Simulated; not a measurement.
# Y2Cl3: one candidate structure

Aim: relax Y2Cl3 from this start, A-type sesquioxide type (P-3m1, No. 164), and see where it ends.

Method: DFT PBE, scalar-relativistic, plane waves, PAW.

**1. The system as given**

It takes space group P-3m1 (No. 164, trigonal). Conventional cell: a = 4.590 Å, b = 4.590 Å, c = 7.141 Å, α = 90.00°, β = 90.00°, γ = 120.00°. Y (site symmetry 3m) has 7 Cl at 2.76 to 3.18 Å as nearest neighbours. Cl (site symmetry -3m) has 6 Y at 3.18 Å as nearest neighbours. Around Cl (site symmetry 3m) lie 4 Y at 2.76 to 2.86 Å.

Coordinates:

```cif
data_structure
_symmetry_space_group_name_H-M 'P-3m1'
_symmetry_Int_Tables_number 164
_cell_length_a 4.5895
_cell_length_b 4.5895
_cell_length_c 7.1406
_cell_angle_alpha 90.000
_cell_angle_beta 90.000
_cell_angle_gamma 120.000
_cell_volume 130.26
loop_
_atom_site_label
_atom_site_type_symbol
_atom_site_symmetry_multiplicity
_atom_site_Wyckoff_symbol
_atom_site_fract_x
_atom_site_fract_y
_atom_site_fract_z
_atom_site_occupancy
Y1 Y 2 d 0.33333 0.66667 0.24500 1
Cl1 Cl 1 a 0.00000 0.00000 0.00000 1
Cl2 Cl 2 d 0.33333 0.66667 0.64500 1
```

This is candidate A: A-type sesquioxide type (P-3m1, No. 164).

**2. Probe: one point at the start (candidate A)**

input.yaml

```yaml
crystal:
  lattice:
    - [4.5895420242, 0.0, 0.0]
    - [-2.2947710121, 3.9746599847, 0.0]
    - [0.0, 0.0, 7.1405818803]
  atoms:
    - { symbol: "Y", position: [0.3333333333, 0.6666666667, 0.245] }
    - { symbol: "Y", position: [0.6666666667, 0.3333333333, 0.755] }
    - { symbol: Cl, position: [0.0, 0.0, 0.0] }
    - { symbol: Cl, position: [0.3333333333, 0.6666666667, 0.645] }
    - { symbol: Cl, position: [0.6666666667, 0.3333333333, 0.355] }
basis:
  ecutwfc: 420
kpoints:
  mp_grid: { grid: [6, 6, 4] }
hamiltonian:
  xc: pbe
scf:
  occupations: { method: gaussian, width: 0.1 }
  lower_state_search: "off"
output:
  forces: true
  stress: true
  eigenvalues: true
```

Started as:

```console
$ dft run input.yaml --threads 1 --pin off --max-ram 2560MiB --backend cpu --events-out ev --progress --plain --runs-dir out
```

What it wrote, cut to the lines that bear on the results:

```text
Warning: RAYON_NUM_THREADS=1 ignored (pool sized by the plan → 1); use --threads N
[...]
Pseudopotentials: kind: paw
Pseudopotential: Y, paw, valence charge 11, recommended cutoff 420 eV (normal), Y.paw
Pseudopotential: Cl, paw, valence charge 7, recommended cutoff 420 eV (normal), Cl.paw
Functional definition: PBE
[...]
Crystal: 5 atoms, lattice volume = 130.258 Å³
Basis set: ecut = 420 eV, 2573 PW (Γ), exchange–correlation on 64×64×96 points (8 copies of the dense FFT grid, shifted against one another)
Bands: 27, of which v1, the nominal top of the filled ones, is band 22 counted from 1 (21 counted from 0)
Symmetry: 12 space group operations
Space group: P-3m1 (ITA 164), of the structure as read, at distance tolerance 5.1e-5 Å
[...]
SCF converged after 6 iterations
Free energy (F): -10942.290169 eV
[...]
E sigma→0 (E₀):  -10942.272138 eV
Entropy (-TS):   -0.036063 eV (-7.213 meV/atom)
Fermi energy:    9.447726 eV
[...]
--- Forces (eV/Å), atoms counted from 1 ---
  atom   1  Y      0.00000000     0.00000000    -0.81602300
  atom   2  Y      0.00000000     0.00000000     0.81602300
  atom   3  Cl     0.00000000     0.00000000     0.00000000
  atom   4  Cl    -0.00000000     0.00000000     0.04542450
  atom   5  Cl     0.00000000     0.00000000    -0.04542450
[...]
--- Stress (GPa, compression-positive) ---
       -2.406835       0.000000       0.000000
        0.000000      -2.406835       0.000000
        0.000000       0.000000      -2.835798
  P = ⅓ Tr σ = -2.5498 GPa (-25.498 kbar)
--- Band table (eV; the first three rows and the last of 24) ---
[... band rows left out ...]
[...]
```

Wall time 4.2 s (1 thread of Arm Neoverse V2, shared host); peak memory 0.37 GiB.

Read-out: pressure -2.5 GPa, largest force 0.82 eV/Å, gap on this mesh none (metal). With stress or forces this large, a rough relaxation on a coarse mesh goes ahead of the careful one.

**3. A loose first relaxation (candidate A)**

Edit input.yaml of step 2 so:

```diff
@@ -24 +24,6 @@
   eigenvalues: true
+relax:
+  adjacent_minimum: "off"
+  f_tol: 0.04
+  max_steps: 70
+  cell: { stress_tol: 0.4 }
```

Started as:

```console
$ dft run input.yaml --threads 1 --pin off --max-ram 2560MiB --backend cpu --events-out ev --progress --plain --runs-dir out
```

What it wrote:

```text
Warning: RAYON_NUM_THREADS=1 ignored (pool sized by the plan → 1); use --threads N
Engine: dft, aarch64-unknown-linux-gnu
[... 4 set-up lines as earlier in the session ...]
  parameter kappa = 0.804
  parameter beta = 0.06672455060314922
  exchange = pbe_x(kappa = kappa, mu = beta*pi^2/3)
  correlation = pbe_c(beta = beta)
Crystal: 5 atoms, lattice volume = 130.258 Å³
Basis set: ecut = 420 eV, 2573 PW (Γ), exchange–correlation on 64×64×96 points (8 copies of the dense FFT grid, shifted against one another)
Bands: 27, of which v1, the nominal top of the filled ones, is band 22 counted from 1 (21 counted from 0)
[... 2 set-up lines as earlier in the session ...]
k-points: 24 of 144
Non-local potential: Y, projectors of the file, l = 0: 3, l = 1: 2, l = 2: 2, l = 3: 1
Non-local potential: Cl, projectors of the file, l = 0: 2, l = 1: 2, l = 2: 2
PAW form: soft (Blöchl's): semilocal exchange-correlation on the pseudo side does not see the compensation charge
PAW one-centre angular grid: Y, 590 points (default); XC on 64 Gauss nodes
PAW one-centre angular grid: Cl, 110 points (default); XC on 64 Gauss nodes
Initial density: superposition of atomic densities (neutral atoms: chi_scale 0, normalization atom), corrected by the library's trained network
Initial wavefunctions: pseudopotential atomic-orbital guess
Functional: x = pbe(κ = 0.804, μ = 0.2195149727645171), c = pbe(β = 0.06672455060314922)
SCF iter   1: F=—  HF=-10942.290676 eV  |F-HF|=—  |Δ(HF+E_count)|=         —  Δρ=2.89e-3  dr2=1.19e-2  ethr=1.77e-3  ⟨swp⟩=5.8  Hψ=2576  notcnv=0
preconditioner: auto → Kerker (q_TF=auto, 2.268 Å⁻¹)  [metal: Δε(μ)=0.032 eV  Ē_g=6.695 eV  σ=0.100 eV  W_gap=0.18  n_scr=22 (ndim 8)  ℏωp=14.9 eV  f_vac=0.000  D(μ)=7.32/eV (n_scr^D=72)]
SCF iter   2: F=—  HF=-10942.289990 eV  |F-HF|=—  |Δ(HF+E_count)|=   6.86e-4  Δρ=1.60e-3  dr2=3.95e-3  ethr=2.78e-5  ⟨swp⟩=2.0  Hψ=1096  notcnv=0
SCF iter   3: F=—  HF=-10942.290066 eV  |F-HF|=—  |Δ(HF+E_count)|=   7.64e-5  Δρ=2.58e-4  dr2=9.01e-5  ethr=9.18e-6  ⟨swp⟩=2.9  Hψ=1206  notcnv=0
SCF iter   4: F=—  HF=-10942.290164 eV  |F-HF|=—  |Δ(HF+E_count)|=   9.77e-5  Δρ=7.40e-5  dr2=7.38e-6  ethr=2.09e-7  ⟨swp⟩=2.7  Hψ=1041  notcnv=0
SCF iter   5: F=—  HF=-10942.290169 eV  |F-HF|=—  |Δ(HF+E_count)|=   4.85e-6  Δρ=1.37e-5  dr2=2.91e-7  ethr=1.72e-8  ⟨swp⟩=2.0  Hψ=905  notcnv=0
SCF iter   6: F=-10942.290169 eV  HF=-10942.290169 eV  |F-HF|=5.15e-9  |Δ(HF+E_count)|=   2.38e-7  Δρ=2.98e-6  dr2=3.23e-8  ethr=2.33e-10  ⟨swp⟩=6.5  Hψ=2602  notcnv=0
SCF 1 converged in 6 iterations: F = -10942.290169 eV  dr2 = 3.23e-8
relax step   1: F+E_penalty+E_count = -10942.29016911 eV  Δ(F+E_penalty+E_count) = +0.000e0 eV  max|allowed force component| = 8.160e-1 eV/Å  Δτ_max = 0.0000 Å  P = -2.550 GPa  Ω = 130.258 Å³  (6 SCF iters, dr2 threshold 1.00e-7 eV, accepted)
Crystal: 5 atoms, lattice volume = 122.394 Å³
Basis set: ecut = 420 eV, 2417 PW (Γ), exchange–correlation on 64×64×96 points (8 copies of the dense FFT grid, shifted against one another)
Initial density: handed on by an earlier stage of this run
Initial wavefunctions: those handed on with the density
SCF iter   1: F=—  HF=-10943.299091 eV  |F-HF|=—  |Δ(HF+E_count)|=         —  Δρ=1.75e-2  dr2=1.94e0  ethr=3.10e-3  ⟨swp⟩=8.0  Hψ=3103  notcnv=0
preconditioner: auto → Kerker (q_TF=auto, 2.292 Å⁻¹)  [metal: Δε(μ)=0.010 eV  Ē_g=6.718 eV  σ=0.100 eV  W_gap=0.06  n_scr=22 (ndim 8)  ℏωp=15.4 eV  f_vac=0.000  D(μ)=3.33/eV (n_scr^D=22)]
SCF iter   2: F=—  HF=-10943.064327 eV  |F-HF|=—  |Δ(HF+E_count)|=   2.35e-1  Δρ=1.11e-2  dr2=1.00e0  ethr=3.10e-3  ⟨swp⟩=1.1  Hψ=843  notcnv=0  defer=2
SCF iter   3: F=—  HF=-10942.842419 eV  |F-HF|=—  |Δ(HF+E_count)|=   2.22e-1  Δρ=3.41e-3  dr2=3.50e-2  ethr=2.33e-3  ⟨swp⟩=3.8  Hψ=1294  notcnv=0  defer=12
SCF iter   4: F=—  HF=-10942.837524 eV  |F-HF|=—  |Δ(HF+E_count)|=   4.90e-3  Δρ=1.14e-3  dr2=7.91e-3  ethr=8.14e-5  ⟨swp⟩=1.6  Hψ=863  notcnv=0  defer=8
SCF iter   5: F=—  HF=-10942.837441 eV  |F-HF|=—  |Δ(HF+E_count)|=   8.28e-5  Δρ=4.38e-4  dr2=4.38e-4  ethr=1.84e-5  ⟨swp⟩=2.0  Hψ=869  notcnv=0  defer=8
SCF iter   6: F=—  HF=-10942.837727 eV  |F-HF|=—  |Δ(HF+E_count)|=   2.86e-4  Δρ=1.38e-4  dr2=3.65e-5  ethr=1.02e-6  ⟨swp⟩=2.0  Hψ=885  notcnv=0  defer=8
SCF iter   7: F=—  HF=-10942.837797 eV  |F-HF|=—  |Δ(HF+E_count)|=   7.00e-5  Δρ=4.31e-5  dr2=4.37e-6  ethr=8.48e-8  ⟨swp⟩=2.0  Hψ=906  notcnv=0  defer=8
SCF iter   8: F=-10942.837805 eV  HF=-10942.837804 eV  |F-HF|=2.97e-7  |Δ(HF+E_count)|=   7.49e-6  Δρ=1.29e-5  dr2=4.05e-7  ethr=1.16e-9  ⟨swp⟩=7.1  Hψ=3307  notcnv=0
SCF 2 converged in 8 iterations: F = -10942.837805 eV  dr2 = 4.05e-7
relax step   2: F+E_penalty+E_count = -10942.83780462 eV  Δ(F+E_penalty+E_count) = -5.476e-1 eV  max|allowed force component| = 1.315e0 eV/Å  Δτ_max = 0.1959 Å  P = -1.658 GPa  Ω = 122.394 Å³  energy of the carried Pulay correction = +1.123e-4 eV  (8 SCF iters, dr2 threshold 5.00e-7 eV, accepted)
Crystal: 5 atoms, lattice volume = 118.634 Å³
Basis set: ecut = 420 eV, 2333 PW (Γ), exchange–correlation on 64×64×96 points (8 copies of the dense FFT grid, shifted against one another)
iter 1 solved again at ethr=2.25e-3 eV; its pass at ethr=3.10e-3 eV (dr2=9.66e-1 eV) is discarded
SCF iter   1: F=—  HF=-10943.486886 eV  |F-HF|=—  |Δ(HF+E_count)|=         —  Δρ=1.47e-2  dr2=9.86e-1  ethr=2.25e-3  ⟨swp⟩=1.0  Hψ=3729  notcnv=0
preconditioner: auto → LDOS  [metal: Δε(μ)=0.020 eV  Ē_g=6.829 eV  σ=0.100 eV  W_gap=0.11  n_scr=22 (ndim 8)  ℏωp=15.6 eV  f_vac=0.027  D(μ)=2.24/eV (n_scr^D=10)  β→1.0]
SCF iter   2: F=—  HF=-10943.329590 eV  |F-HF|=—  |Δ(HF+E_count)|=   1.57e-1  Δρ=1.30e-2  dr2=3.72e-1  ethr=2.25e-3  ⟨swp⟩=3.1  Hψ=1406  notcnv=0
SCF iter   3: F=—  HF=-10943.239159 eV  |F-HF|=—  |Δ(HF+E_count)|=   9.04e-2  Δρ=2.46e-3  dr2=1.76e-2  ethr=8.66e-4  ⟨swp⟩=3.2  Hψ=1424  notcnv=0  defer=14
SCF iter   4: F=—  HF=-10943.236532 eV  |F-HF|=—  |Δ(HF+E_count)|=   2.63e-3  Δρ=7.21e-4  dr2=1.21e-3  ethr=4.09e-5  ⟨swp⟩=2.0  Hψ=856  notcnv=0  defer=14
SCF iter   5: F=—  HF=-10943.236630 eV  |F-HF|=—  |Δ(HF+E_count)|=   9.83e-5  Δρ=2.44e-4  dr2=6.87e-5  ethr=2.82e-6  ⟨swp⟩=2.0  Hψ=1103  notcnv=0  defer=14
SCF iter   6: F=—  HF=-10943.236639 eV  |F-HF|=—  |Δ(HF+E_count)|=   9.14e-6  Δρ=4.64e-5  dr2=2.27e-6  ethr=1.60e-7  ⟨swp⟩=2.0  Hψ=1060  notcnv=0  defer=14
SCF iter   7: F=-10943.236642 eV  HF=-10943.236642 eV  |F-HF|=1.33e-7  |Δ(HF+E_count)|=   2.18e-6  Δρ=1.45e-5  dr2=2.06e-7  ethr=1.16e-9  ⟨swp⟩=9.1  Hψ=3023  notcnv=0
SCF 3 converged in 7 iterations: F = -10943.236642 eV  dr2 = 2.06e-7
relax step   3: F+E_penalty+E_count = -10943.23664178 eV  Δ(F+E_penalty+E_count) = -3.988e-1 eV  max|allowed force component| = 3.628e-1 eV/Å  Δτ_max = 0.1994 Å  P = -0.950 GPa  Ω = 118.634 Å³  energy of the carried Pulay correction = +1.686e-4 eV  (7 SCF iters, dr2 threshold 5.00e-7 eV, accepted)
[... from here on, the SCF cycles and remarks between the steps are left out ...]
relax step   4: F+E_penalty+E_count = -10943.29971765 eV  Δ(F+E_penalty+E_count) = -6.308e-2 eV  max|allowed force component| = 4.048e-1 eV/Å  Δτ_max = 0.0931 Å  P = +0.046 GPa  Ω = 116.411 Å³  energy of the carried Pulay correction = +2.026e-4 eV  (7 SCF iters, dr2 threshold 5.00e-7 eV, accepted)
relax step   5: F+E_penalty+E_count = -10943.45819586 eV  Δ(F+E_penalty+E_count) = -1.585e-1 eV  max|allowed force component| = 4.851e-1 eV/Å  Δτ_max = 0.0114 Å  P = +0.518 GPa  Ω = 115.319 Å³  energy of the carried Pulay correction = +2.196e-4 eV  (6 SCF iters, dr2 threshold 5.00e-7 eV, accepted)
relax step   6: F+E_penalty+E_count = -10943.64355109 eV  Δ(F+E_penalty+E_count) = -1.854e-1 eV  max|allowed force component| = 1.692e-1 eV/Å  Δτ_max = 0.0677 Å  P = +0.953 GPa  Ω = 115.553 Å³  energy of the carried Pulay correction = +2.159e-4 eV  (6 SCF iters, dr2 threshold 5.00e-7 eV, accepted)
relax step   7: F+E_penalty+E_count = -10943.76856020 eV  Δ(F+E_penalty+E_count) = -1.250e-1 eV  max|allowed force component| = 2.258e-1 eV/Å  Δτ_max = 0.0212 Å  P = +0.906 GPa  Ω = 115.860 Å³  energy of the carried Pulay correction = +2.112e-4 eV  (6 SCF iters, dr2 threshold 5.00e-7 eV, accepted)
relax step   8: F+E_penalty+E_count = -10943.87993081 eV  Δ(F+E_penalty+E_count) = -1.114e-1 eV  max|allowed force component| = 2.641e-1 eV/Å  Δτ_max = 0.1150 Å  P = +1.491 GPa  Ω = 118.907 Å³  energy of the carried Pulay correction = +1.644e-4 eV  (7 SCF iters, dr2 threshold 5.00e-7 eV, accepted)
relax step   9: F+E_penalty+E_count = -10943.94284888 eV  Δ(F+E_penalty+E_count) = -6.292e-2 eV  max|allowed force component| = 1.130e-1 eV/Å  Δτ_max = 0.0477 Å  P = +0.698 GPa  Ω = 122.287 Å³  energy of the carried Pulay correction = +1.139e-4 eV  (6 SCF iters, dr2 threshold 5.00e-7 eV, accepted)
relax step  10: F+E_penalty+E_count = -10943.96240690 eV  Δ(F+E_penalty+E_count) = -1.956e-2 eV  max|allowed force component| = 4.896e-2 eV/Å  Δτ_max = 0.0562 Å  P = +0.181 GPa  Ω = 125.863 Å³  energy of the carried Pulay correction = +6.194e-5 eV  (7 SCF iters, dr2 threshold 5.00e-7 eV, accepted)
relax step  11: F+E_penalty+E_count = -10943.96265739 eV  Δ(F+E_penalty+E_count) = -2.505e-4 eV  max|allowed force component| = 9.990e-3 eV/Å  Δτ_max = 0.0034 Å  P = -0.136 GPa  Ω = 126.642 Å³  energy of the carried Pulay correction = +5.079e-5 eV  (6 SCF iters, dr2 threshold 1.50e-7 eV, accepted)
relax step  12: F+E_penalty+E_count = -10943.98379889 eV  Δ(F+E_penalty+E_count) = -2.114e-2 eV  max|allowed force component| = 5.734e-3 eV/Å  Δτ_max = 0.0000 Å  P = +0.078 GPa  Ω = 126.642 Å³  stress off target by 5.20e-1 GPa  SCF on the basis re-selected at this cell (its energy is not comparable with the rows above)  (5 SCF iters)
relax step  13: F+E_penalty+E_count = -10943.99068264 eV  Δ(F+E_penalty+E_count) = -6.884e-3 eV  max|allowed force component| = 8.657e-3 eV/Å  Δτ_max = 0.0276 Å  P = +0.092 GPa  Ω = 128.054 Å³  energy of the carried Pulay correction = -2.264e-5 eV  (6 SCF iters, dr2 threshold 5.00e-7 eV, accepted)
relax step  14: F+E_penalty+E_count = -10943.99494679 eV  Δ(F+E_penalty+E_count) = -4.264e-3 eV  max|allowed force component| = 8.347e-3 eV/Å  Δτ_max = 0.0428 Å  P = +0.084 GPa  Ω = 130.401 Å³  energy of the carried Pulay correction = -5.987e-5 eV  (9 SCF iters, accepted)
relax step  15: F+E_penalty+E_count = -10943.99600894 eV  Δ(F+E_penalty+E_count) = -1.062e-3 eV  max|allowed force component| = 1.749e-2 eV/Å  Δτ_max = 0.0393 Å  P = +0.093 GPa  Ω = 132.637 Å³  energy of the carried Pulay correction = -9.496e-5 eV  (8 SCF iters, accepted)
Basis set: ecut = 420 eV, 2613 PW (Γ), exchange–correlation on 54×54×144 points (8 copies of the dense FFT grid, shifted against one another)
iter 1 solved again at ethr=6.54e-8 eV; its pass at ethr=3.10e-3 eV (dr2=2.81e-5 eV) is discarded
SCF iter   1: F=—  HF=-10943.996165 eV  |F-HF|=—  |Δ(HF+E_count)|=         —  Δρ=3.81e-5  dr2=1.77e-7  ethr=6.54e-8  ⟨swp⟩=4.7  Hψ=5118  notcnv=0
preconditioner: auto → LDOS  [insulator: Δε(μ)=0.217 eV  Ē_g=7.321 eV  σ=0.100 eV  W_gap=0.60  n_scr=36 (ndim 8)  ℏωp=14.8 eV  f_vac=0.142  D(μ)=3.62/eV (n_scr^D=24)  ε∞_Penn≈5.1  β→1.0]
SCF iter   2: F=—  HF=-10943.996179 eV  |F-HF|=—  |Δ(HF+E_count)|=   1.34e-5  Δρ=2.35e-6  dr2=6.12e-9  ethr=4.11e-10  ⟨swp⟩=2.4  Hψ=1129  notcnv=0
SCF iter   3: F=-10943.996179 eV  HF=-10943.996179 eV  |F-HF|=1.92e-9  |Δ(HF+E_count)|=   3.74e-9  Δρ=1.06e-6  dr2=2.49e-9  ethr=7.44e-12  ⟨swp⟩=6.2  Hψ=2634  notcnv=0
SCF 16 converged in 3 iterations: F = -10943.996179 eV  dr2 = 2.49e-9
relax step  16: F+E_penalty+E_count = -10943.99617860 eV  Δ(F+E_penalty+E_count) = -1.697e-4 eV  max|allowed force component| = 1.745e-2 eV/Å  Δτ_max = 0.0000 Å  P = +0.095 GPa  Ω = 132.637 Å³  stress off target by 1.70e-1 GPa  SCF on the basis re-selected at this cell (its energy is not comparable with the rows above)  (3 SCF iters)
basis re-selected at this cell: Δ(F+E_penalty+E_count) = -1.697e-4 eV, ΔP = +0.002 GPa vs the last step (what re-selecting the basis moved, of the pressure what is left beyond the Pulay correction that the steps carried, after the strain that the cell walked since its last selection, with what the two solves' SCF thresholds leave and, on support functions, any second-order correction that the steps lacked; it is no measure of the basis error at this ecutwfc). The dense FFT grid was sized anew with the basis: this SCF ran on 27×27×72 points, the steps before it on 27×27×64, so part of this shift can come from that change (see relax.cell in the input reference). This SCF's stress stands 1.70e-1 GPa from its target on what of the cell is left free (relax.cell.stress_tol is 4.00e-1 GPa) and its largest allowed force component is 1.75e-2 eV/Å (relax.f_tol is 4.00e-2 eV/Å): within both
SCF converged after 3 iterations
Free energy (F): -10943.996179 eV
Harris-Foulkes:  -10943.996179 eV  (|F-HF|=1.92e-9)
Internal energy: -10943.978063 eV  (E = F + TS)
E sigma→0 (E₀):  -10943.987121 eV
Entropy (-TS):   -0.018115 eV (-3.623 meV/atom)
Fermi energy:    8.577428 eV
--- Per-component energies (eV) ---
  E_band       = -324.674267
  E_kinetic    = 1102.927732
  E_local      = -3081.380222  (includes V_loc(G=0)·N_el)
  E_nonlocal   = 185.294061
  E_hartree    = 1167.580782
  E_xc         = -671.532236
  E_vxc        = -769.231610  (∫ρ·V_xc dr)
  E_paw        = -7629.008846  (= ΣΔE_a)
  E_vpaw       = -97.446702  (= ΣTr[D̂ρ^β])
  E_aug_tail   = 0.000273  (compensation charges beyond the density's cutoff)
  E_ewald      = -2017.859608
  E_smearing   = -0.018115  (= −TS)
  E_closure    = -0.000000  (closes the sum)
  Σ components = -10943.996179   (vs F -10943.996179, Δ=0.00e0)
--- Forces (eV/Å), atoms counted from 1 ---
  atom   1  Y      0.00000000     0.00000000    -0.00040181
  atom   2  Y      0.00000000    -0.00000000     0.00040181
  atom   3  Cl     0.00000000    -0.00000000     0.00000000
  atom   4  Cl     0.00000000    -0.00000000    -0.01745491
  atom   5  Cl    -0.00000000     0.00000000     0.01745491
  max |Σ_I F_I| component: 1.24e-30 eV/Å
--- Stress (GPa, compression-positive) ---
        0.057637       0.000000      -0.000000
        0.000000       0.057637       0.000000
       -0.000000       0.000000       0.170283
  P = ⅓ Tr σ = 0.0952 GPa (0.952 kbar)
--- Band table (eV; the first three rows and the last of 24) ---
  k-point 0: bands = ["-35.2657", "-35.2326", "-15.6286", "-15.2976", "-15.2976", "-15.2595", "-15.2595", "-15.2163", "-10.8037", "-8.9265", "-8.9067", "-0.0333", "0.6054", "0.6054", "2.2520", "2.9956", "2.9956", "3.1410", "3.2277", "3.2277", "8.1006", "8.1006", "8.2301", "9.1000", "9.4344", "9.8234", "9.8234"]
  k-point 1: bands = ["-35.2657", "-35.2326", "-15.6286", "-15.2976", "-15.2976", "-15.2595", "-15.2595", "-15.2164", "-10.8032", "-8.9528", "-8.8807", "-0.0466", "0.6052", "0.6052", "2.3750", "3.0064", "3.0064", "3.0082", "3.2164", "3.2164", "8.1030", "8.1030", "8.2714", "9.2401", "9.4646", "9.8262", "9.8262"]
  k-point 2: bands = ["-35.2657", "-35.2326", "-15.6285", "-15.2976", "-15.2976", "-15.2595", "-15.2595", "-15.2165", "-10.8028", "-8.9669", "-8.8669", "-0.0596", "0.6049", "0.6049", "2.6152", "2.7583", "3.0184", "3.0184", "3.2038", "3.2038", "8.1053", "8.1053", "8.3053", "9.4755", "9.4908", "9.8295", "9.8295"]
  k-point 23: bands = ["-35.2324", "-35.2324", "-15.6823", "-15.5053", "-15.5053", "-15.3782", "-15.2396", "-15.2396", "-10.5640", "-8.7792", "-8.7792", "0.2830", "0.2830", "0.6464", "2.2291", "2.2420", "2.5215", "2.5215", "2.8058", "2.8058", "8.4678", "8.4678", "8.8667", "10.6062", "10.6103", "10.6103", "11.1175"]
--- Relaxed structure (14 steps of the walk, 14 accepted, 2 SCFs on fresh bases) ---
  F+E_penalty+E_count = -10943.99617860 eV   max|allowed force component| = 1.745e-2 eV/Å   (the final SCF, on the basis selected at the relaxed cell)
  cell:  # Å, volume = 132.6374 Å³
    - [3.9814774746494828, 0.0, -2.3249534439496992e-33]
    - [-1.9907387373247414, 3.4480606376419654, -3.669848266208894e-33]
    - [-3.617249901375167e-33, -8.681399763300402e-33, 9.661551868600222]
  atoms:
    - { symbol: Y, position: [0.33333333333333337, 0.6666666666666667, 0.1458903177454397] }
    - { symbol: Y, position: [0.6666666666666667, 0.33333333333333337, 0.8541096822545604] }
    - { symbol: Cl, position: [3.348471201637418e-34, -3.6260650737392568e-34, 3.8870187445372186e-19] }
    - { symbol: Cl, position: [0.33333333333333337, 0.6666666666666667, 0.6902657456609932] }
    - { symbol: Cl, position: [0.6666666666666667, 0.33333333333333337, 0.309734254339007] }
```

It took 85 s on 1 thread of Arm Neoverse V2, shared host; peak memory 0.4 GiB.

Step by step:

| step | E - E(step 1) (eV/cell) | largest force component (eV/Å) | pressure (GPa) | volume (Å³) |
| --- | --- | --- | --- | --- |
| 1 | 0.0000 | 0.8160 | -2.55 | 130.26 |
| 2 | -0.5476 | 1.3150 | -1.66 | 122.39 |
| 3 | -0.9465 | 0.3628 | -0.95 | 118.63 |
| 4 | -1.0095 | 0.4048 | 0.05 | 116.41 |
| 5 | -1.1680 | 0.4851 | 0.52 | 115.32 |
| 6 | -1.3534 | 0.1692 | 0.95 | 115.55 |
| 7 | -1.4784 | 0.2258 | 0.91 | 115.86 |
| 8 | -1.5898 | 0.2641 | 1.49 | 118.91 |
| 9 | -1.6527 | 0.1130 | 0.70 | 122.29 |
| 10 | -1.6722 | 0.0490 | 0.18 | 125.86 |
| 11 | -1.6725 | 0.0100 | -0.14 | 126.64 |
| 12 | -1.6936 | 0.0057 | 0.08 | 126.64 |
| 13 | -1.7005 | 0.0087 | 0.09 | 128.05 |
| 14 | -1.7048 | 0.0083 | 0.08 | 130.40 |
| 15 | -1.7058 | 0.0175 | 0.09 | 132.64 |
| 16 | -1.7060 | 0.0175 | 0.10 | 132.64 |

Step 1 is the start. Steps 12, 16 each repeat the geometry before them on a plane-wave basis chosen anew, so the energy can jump there without any move.

|  | before | after | change |
| --- | --- | --- | --- |
| a (Å) | 4.590 | 3.981 | -13.2 % |
| b (Å) | 4.590 | 3.981 | -13.2 % |
| c (Å) | 7.141 | 9.662 | +35.3 % |
| volume (Å³/atom) | 26.05 | 26.53 | +1.8 % |
| shortest distance (Å) | 2.764 | 2.696 | -2.4 % |
| space group (0.01 Å) | P-3m1 | P-3m1 | same |

Forces and stress were held to the start's 12 operations: a distortion of lower symmetry was not tested.

(Continued in part 2 of 3.)
